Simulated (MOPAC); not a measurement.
**AM1 run of C8H16 (cis-1,3-Dimethylcyclohexane)**

What is the adiabatic ionisation energy of C8H16 (cis-1,3-Dimethylcyclohexane) at AM1? 

Program for the calculation: MOPAC 23.2.5.

10 further runs of the same task are left out: 10 set aside as unsound or not needed.

**1. Starting point**

C8H16: 24 atoms, total charge 0, spin state singlet. As SMILES, `C[C@@H]1CCC[C@H](C)C1`. All atoms were displaced at random from a relaxed shape. The six-membered ring is boat-like, not the chair, which as a rule lies lower. The run starts from this shape.

Some bond lengths: C1–C2 1.519 Å, C2–C3 1.516 Å, C3–C4 1.559 Å, C4–C5 1.509 Å, C5–C6 1.543 Å, C6–C7 1.529 Å, C2–C8 1.552 Å, C6–C8 1.538 Å, C1–H9 1.071 Å, C1–H10 1.085 Å, C1–H11 1.094 Å, C2–H12 1.086 Å, C3–H13 1.091 Å, C3–H14 1.101 Å, C4–H15 1.095 Å, C4–H16 1.092 Å. Some angles: C1–C2–C3 111.4°, C1–C2–C8 110.9°, C3–C2–C8 109.5°, C2–C3–C4 112.4°, C3–C4–C5 110.0°, C4–C5–C6 110.5°, C5–C6–C7 111.4°, C5–C6–C8 111.1°, C7–C6–C8 110.0°, C2–C8–C6 110.9°.

**2. A geometry optimisation at AM1**

input.mop

```
AM1 MULLIK DISP GNORM=0.01 GRADIENTS CYCLES=300 THREADS=1 AUX(PRECISION=6)
AM1 optimise
C[C@@H]1CCC[C@H](C)C1
C      1.676279    -0.452455     2.104551
C      1.111312    -0.023650     0.760846
C      0.525014     1.372436     0.827589
C     -0.603529     1.593095    -0.225802
C     -0.308541     0.796047    -1.472323
C     -0.383823    -0.716359    -1.178016
C     -1.782297    -1.268608    -1.453058
C      0.024902    -1.019041     0.273252
H      2.140063    -1.414919     2.032700
H      2.405357     0.273114     2.449780
H      0.884663    -0.515909     2.857666
H      1.901559    -0.048223     0.016093
H      0.118296     1.564622     1.821475
H      1.312227     2.124189     0.662153
H     -0.655107     2.663490    -0.449880
H     -1.568055     1.290570     0.187696
H     -1.025690     1.058014    -2.249654
H      0.683681     1.059149    -1.836098
H      0.329777    -1.213162    -1.843886
H     -2.008173    -1.149890    -2.518168
H     -2.519946    -0.746260    -0.881260
H     -1.816219    -2.321906    -1.196367
H      0.371769    -2.042919     0.354134
H     -0.846275    -0.924408     0.934854
```

Command:

```
$ mopac input.mop
```

input.out:

```text
MOPAC v23.2.5
AM1 CALCULATION RESULTS

 *  AM1        - The AM1 Hamiltonian to be used
 *  THREADS=1  - MULTI-THREADING NOT USED
 *  CYCLES=    - DO A MAXIMUM OF 300 STEPS
 *  GNORM      - EXIT WHEN GRADIENT NORM DROPS BELOW 0.010
 *  AUX        - OUTPUT AUXILIARY INFORMATION
 *  GRADIENTS  - ALL GRADIENTS TO BE PRINTED
 *  DISP       - PRINT DISPERSION AND HYDROGEN BOND ENERGIES
 *  MULLIK     - THE MULLIKEN ANALYSIS TO BE PERFORMED
AM1 MULLIK DISP GNORM=0.01 GRADIENTS CYCLES=300 THREADS=1 AUX(PRECISION=6)
 AM1 optimise
 C[C@@H]1CCC[C@H](C)C1
   ATOM   CHEMICAL          X               Y               Z
  NUMBER   SYMBOL      (ANGSTROMS)     (ANGSTROMS)     (ANGSTROMS)

     1       C          1.67627900  *  -0.45245500  *   2.10455100  *
     2       C          1.11131200  *  -0.02365000  *   0.76084600  *
     3       C          0.52501400  *   1.37243600  *   0.82758900  *
[... 20 lines of this table left out ...]
    24       H         -0.84627500  *  -0.92440800  *   0.93485400  *

          CARTESIAN COORDINATES

    NO.       ATOM           X           Y           Z

     1         C          1.6763     -0.4525      2.1046
     2         C          1.1113     -0.0237      0.7608
     3         C          0.5250      1.3724      0.8276
[... 20 lines of this table left out ...]
    24         H         -0.8463     -0.9244      0.9349

           Empirical Formula: C8 H16  =    24 atoms

      MOLECULAR POINT GROUP   :   C1

      RHF CALCULATION, NO. OF DOUBLY OCCUPIED LEVELS = 24

          Geometry optimization using EF

          DIAGONAL MATRIX USED AS START HESSIAN

 CYCLE:     1 TIME:   0.000 TIME LEFT:  2.00D  GRAD.:   153.251 HEAT: -36.99663
 CYCLE:     2 TIME:   0.008 TIME LEFT:  2.00D  GRAD.:    52.279 HEAT: -43.77917
 CYCLE:     3 TIME:   0.008 TIME LEFT:  2.00D  GRAD.:    61.544 HEAT: -43.91937
 CYCLE:     4 TIME:   0.008 TIME LEFT:  2.00D  GRAD.:    22.977 HEAT: -44.88234
 CYCLE:     5 TIME:   0.008 TIME LEFT:  2.00D  GRAD.:    19.055 HEAT: -44.99257
 CYCLE:     6 TIME:   0.008 TIME LEFT:  2.00D  GRAD.:    23.600 HEAT: -45.00007
 CYCLE:     7 TIME:   0.000 TIME LEFT:  2.00D  GRAD.:    20.676 HEAT: -45.08397
 CYCLE:     8 TIME:   0.008 TIME LEFT:  2.00D  GRAD.:    20.680 HEAT: -45.09026
 CYCLE:     9 TIME:   0.008 TIME LEFT:  2.00D  GRAD.:     9.662 HEAT: -45.19779
 CYCLE:    10 TIME:   0.008 TIME LEFT:  2.00D  GRAD.:     6.136 HEAT: -45.22178
 CYCLE:    11 TIME:   0.000 TIME LEFT:  2.00D  GRAD.:     6.092 HEAT: -45.23650
 CYCLE:    12 TIME:   0.008 TIME LEFT:  2.00D  GRAD.:     4.642 HEAT: -45.24866
 CYCLE:    13 TIME:   0.000 TIME LEFT:  2.00D  GRAD.:     7.508 HEAT: -45.25005
 CYCLE:    14 TIME:   0.008 TIME LEFT:  2.00D  GRAD.:     5.664 HEAT: -45.26544
 CYCLE:    15 TIME:   0.008 TIME LEFT:  2.00D  GRAD.:     6.056 HEAT: -45.26807
 CYCLE:    16 TIME:   0.000 TIME LEFT:  2.00D  GRAD.:     2.725 HEAT: -45.28162
 CYCLE:    17 TIME:   0.008 TIME LEFT:  2.00D  GRAD.:     6.069 HEAT: -45.28263
 CYCLE:    18 TIME:   0.000 TIME LEFT:  2.00D  GRAD.:     3.286 HEAT: -45.29667
 CYCLE:    19 TIME:   0.008 TIME LEFT:  2.00D  GRAD.:     4.572 HEAT: -45.29933
 CYCLE:    20 TIME:   0.008 TIME LEFT:  2.00D  GRAD.:     2.477 HEAT: -45.30889
 CYCLE:    21 TIME:   0.000 TIME LEFT:  2.00D  GRAD.:     4.439 HEAT: -45.31715
 CYCLE:    22 TIME:   0.008 TIME LEFT:  2.00D  GRAD.:     4.516 HEAT: -45.32511
 CYCLE:    23 TIME:   0.000 TIME LEFT:  2.00D  GRAD.:     3.565 HEAT: -45.33469
 CYCLE:    24 TIME:   0.008 TIME LEFT:  2.00D  GRAD.:     4.030 HEAT: -45.34108
 CYCLE:    25 TIME:   0.000 TIME LEFT:  2.00D  GRAD.:     3.096 HEAT: -45.35142
 CYCLE:    26 TIME:   0.008 TIME LEFT:  2.00D  GRAD.:     3.657 HEAT: -45.36065
 CYCLE:    27 TIME:   0.000 TIME LEFT:  2.00D  GRAD.:     3.339 HEAT: -45.36602
 CYCLE:    28 TIME:   0.008 TIME LEFT:  2.00D  GRAD.:     2.459 HEAT: -45.36967
 CYCLE:    29 TIME:   0.000 TIME LEFT:  2.00D  GRAD.:     1.706 HEAT: -45.37257
 CYCLE:    30 TIME:   0.008 TIME LEFT:  2.00D  GRAD.:     1.747 HEAT: -45.37387
 CYCLE:    31 TIME:   0.000 TIME LEFT:  2.00D  GRAD.:     0.877 HEAT: -45.37550
 CYCLE:    32 TIME:   0.008 TIME LEFT:  2.00D  GRAD.:     1.003 HEAT: -45.37638
 CYCLE:    33 TIME:   0.008 TIME LEFT:  2.00D  GRAD.:     0.857 HEAT: -45.37714
 CYCLE:    34 TIME:   0.000 TIME LEFT:  2.00D  GRAD.:     0.809 HEAT: -45.37798
 CYCLE:    35 TIME:   0.008 TIME LEFT:  2.00D  GRAD.:     0.599 HEAT: -45.37840
 CYCLE:    36 TIME:   0.000 TIME LEFT:  2.00D  GRAD.:     0.440 HEAT: -45.37861
 CYCLE:    37 TIME:   0.008 TIME LEFT:  2.00D  GRAD.:     0.250 HEAT: -45.37874
[... 67 lines left out ...]
 C[C@@H]1CCC[C@H](C)C1
[... 6 lines left out ...]
          FINAL HEAT OF FORMATION =        -45.38145 KCAL/MOL =    -189.87598 KJ/MOL
[... 1 line left out ...]
          TOTAL ENERGY            =     -28739.68622 KCAL/MOL = ELECTRONIC ENERGY + CORE-CORE REPULSION
[... 2 lines left out ...]
          DISPERSION ENERGY       =          0.00000 KCAL/MOL
                              SUM =        -45.38145 KCAL/MOL = FINAL HEAT OF FORMATION
[... 1 line left out ...]
          TOTAL ENERGY            =      -1246.27075 EV
          ELECTRONIC ENERGY       =      -6777.25494 EV
[... 8 lines left out ...]
          MOLECULAR WEIGHT        =        112.2144         POINT GROUP:  C1
[... 13 lines left out ...]
       FINAL  POINT  AND  DERIVATIVES
[... 40 lines left out ...]
     39         13  H    CARTESIAN Z     1.843031     -0.000313  KCAL/ANGSTROM
     40         14  H    CARTESIAN X     1.359052     -0.000160  KCAL/ANGSTROM
     41         14  H    CARTESIAN Y     2.114765     -0.000085  KCAL/ANGSTROM
     42         14  H    CARTESIAN Z     0.669528      0.000492  KCAL/ANGSTROM
     43         15  H    CARTESIAN X    -0.591600      0.000636  KCAL/ANGSTROM
     44         15  H    CARTESIAN Y     2.702819     -0.000325  KCAL/ANGSTROM
     45         15  H    CARTESIAN Z    -0.483939     -0.000565  KCAL/ANGSTROM
     46         16  H    CARTESIAN X    -1.559606      0.000433  KCAL/ANGSTROM
     47         16  H    CARTESIAN Y     1.352748      0.001468  KCAL/ANGSTROM
     48         16  H    CARTESIAN Z     0.225849      0.000274  KCAL/ANGSTROM
     49         17  H    CARTESIAN X    -1.116373     -0.001196  KCAL/ANGSTROM
     50         17  H    CARTESIAN Y     1.047631      0.000073  KCAL/ANGSTROM
     51         17  H    CARTESIAN Z    -2.225395     -0.000350  KCAL/ANGSTROM
     52         18  H    CARTESIAN X     0.660123     -0.001173  KCAL/ANGSTROM
     53         18  H    CARTESIAN Y     1.048879      0.000659  KCAL/ANGSTROM
     54         18  H    CARTESIAN Z    -1.898595      0.000209  KCAL/ANGSTROM
     55         19  H    CARTESIAN X     0.352267      0.000879  KCAL/ANGSTROM
     56         19  H    CARTESIAN Y    -1.212561      0.000707  KCAL/ANGSTROM
     57         19  H    CARTESIAN Z    -1.862286      0.000351  KCAL/ANGSTROM
     58         20  H    CARTESIAN X    -2.012927      0.000473  KCAL/ANGSTROM
     59         20  H    CARTESIAN Y    -1.173910     -0.000010  KCAL/ANGSTROM
     60         20  H    CARTESIAN Z    -2.527184      0.000503  KCAL/ANGSTROM
     61         21  H    CARTESIAN X    -2.530493     -0.000349  KCAL/ANGSTROM
     62         21  H    CARTESIAN Y    -0.750803      0.000427  KCAL/ANGSTROM
     63         21  H    CARTESIAN Z    -0.843121      0.000093  KCAL/ANGSTROM
     64         22  H    CARTESIAN X    -1.781970     -0.001061  KCAL/ANGSTROM
     65         22  H    CARTESIAN Y    -2.366848      0.000388  KCAL/ANGSTROM
     66         22  H    CARTESIAN Z    -1.181378      0.000879  KCAL/ANGSTROM
     67         23  H    CARTESIAN X     0.432976     -0.002151  KCAL/ANGSTROM
     68         23  H    CARTESIAN Y    -2.055532      0.000121  KCAL/ANGSTROM
     69         23  H    CARTESIAN Z     0.323351      0.000029  KCAL/ANGSTROM
     70         24  H    CARTESIAN X    -0.857687     -0.000554  KCAL/ANGSTROM
     71         24  H    CARTESIAN Y    -0.951959      0.001391  KCAL/ANGSTROM
     72         24  H    CARTESIAN Z     0.939962      0.000249  KCAL/ANGSTROM

   ATOM   CHEMICAL          X               Y               Z
  NUMBER   SYMBOL      (ANGSTROMS)     (ANGSTROMS)     (ANGSTROMS)

     1       C          1.63747593  *  -0.45603318  *   2.09692490  *
     2       C          1.09169932  *  -0.03044599  *   0.75159827  *
     3       C          0.52384473  *   1.38217420  *   0.82139784  *
[... 20 lines of this table left out ...]
    24       H         -0.85768671  *  -0.95195922  *   0.93996170  *

                             CARTESIAN COORDINATES

   1    C        1.637475929    -0.456033180     2.096924898
   2    C        1.091699323    -0.030445992     0.751598270
   3    C        0.523844726     1.382174198     0.821397843
[... 20 lines of this table left out ...]
  24    H       -0.857686711    -0.951959220     0.939961703

           Empirical Formula: C8 H16  =    24 atoms

      MOLECULAR POINT GROUP   :   C1

                  EIGENVALUES
 -39.64124 -34.14502 -32.25141 -27.29323 -26.96639 -23.36552 -21.45755 -18.64421
 -17.06557 -15.91652 -15.38269 -14.59100 -13.78085 -13.40891 -13.26685 -13.04369
 -12.70137 -12.34968 -12.10037 -11.87193 -11.55570 -11.01382 -10.76610 -10.63778
   3.60344   3.74044   3.87240   4.08283   4.14148   4.29703   4.40896   4.42019
   4.59151   4.61153   4.66981   4.71894   4.83909   4.90972   4.98249   5.00752
   5.05549   5.09322   5.21432   5.32710   5.37989   5.46510   5.51412   5.53200

              NET ATOMIC CHARGES AND DIPOLE CONTRIBUTIONS

  ATOM NO.   TYPE          CHARGE      No. of ELECS.   s-Pop       p-Pop
    1          C          -0.207221        4.2072     1.22626     2.98096
    2          C          -0.103540        4.1035     1.20818     2.89536
    3          C          -0.150942        4.1509     1.22042     2.93052
[... 20 lines of this table left out ...]
   24          H           0.081105        0.9189     0.91890
 DIPOLE           X         Y         Z       TOTAL
 POINT-CHG.    -0.023    -0.003     0.014     0.027
 HYBRID        -0.002    -0.002     0.007     0.008
 SUM           -0.025    -0.005     0.021     0.033

          ATOMIC ORBITAL ELECTRON POPULATIONS

     Atom    s        px        py        pz
    1  C   1.22626   1.00682   1.00897   0.96517
    2  C   1.20818   0.97888   0.94631   0.97016
    3  C   1.22042   0.98064   0.96045   0.98943
[... 4 lines of this table left out ...]
    8  C   1.22151   0.98754   0.98351   0.95543
    9  H   0.92807
   10  H   0.92758
   11  H   0.92745
   12  H   0.91473
   13  H   0.92193
   14  H   0.92456
   15  H   0.92355
   16  H   0.92187
   17  H   0.92102
   18  H   0.92303
   19  H   0.91794
   20  H   0.92865
   21  H   0.92669
   22  H   0.92805
   23  H   0.92251
   24  H   0.91890

           MULLIKEN POPULATION ANALYSIS

        MULLIKEN POPULATIONS AND CHARGES

      NO.  ATOM   POPULATION      CHARGE
        1    C     4.336553     -0.336553
        2    C     4.166082     -0.166082
        3    C     4.244381     -0.244381
[... 20 lines of this table left out ...]
       24    H     0.870185      0.129815

 *                    *
 * JOB ENDED NORMALLY *
 *                    *

 TOTAL JOB TIME:             0.45 SECONDS

 == MOPAC DONE ==
```

Wall time 0.47 s (1 thread of Arm Neoverse V1, shared host).

Step by step:

```tsv
step	energy from the first frame kept (eV)	largest force (eV/Å)
0	0.0000	2.0347
4	-0.3467	0.3232
8	-0.3556	0.1432
12	-0.3579	0.1495
16	-0.3593	0.1081
20	-0.3608	0.0766
24	-0.3623	0.0614
28	-0.3632	0.0267
32	-0.3634	0.0141
36	-0.3635	0.0039
40	-0.3635	0.0033
44	-0.3635	0.0035
48	-0.3635	0.0042
52	-0.3636	0.0024
56	-0.3636	0.0017
60	-0.3636	0.0009
64	-0.3636	0.0007
68	-0.3636	0.0016
72	-0.3636	0.0018
76	-0.3636	0.0007
80	-0.3636	0.0010
84	-0.3636	0.0005
88	-0.3636	0.0007
92	-0.3636	0.0003
96	-0.3636	0.0002
97	-0.3636	0.0002
```

After the run. Some bond lengths: C1–C2 1.513 Å, C2–C3 1.524 Å, C3–C4 1.516 Å, C4–C5 1.513 Å, C5–C6 1.525 Å, C6–C7 1.514 Å, C2–C8 1.520 Å, C6–C8 1.524 Å, C1–H9 1.117 Å, C1–H10 1.117 Å, C1–H11 1.117 Å, C2–H12 1.127 Å, C3–H13 1.122 Å, C3–H14 1.121 Å, C4–H15 1.121 Å, C4–H16 1.123 Å. Some angles: C1–C2–C3 110.8°, C1–C2–C8 110.8°, C3–C2–C8 110.6°, C2–C3–C4 112.2°, C3–C4–C5 111.9°, C4–C5–C6 112.1°, C5–C6–C7 111.2°, C5–C6–C8 111.4°, C7–C6–C8 110.2°, C2–C8–C6 111.4°.

[end of part 1 of 2]
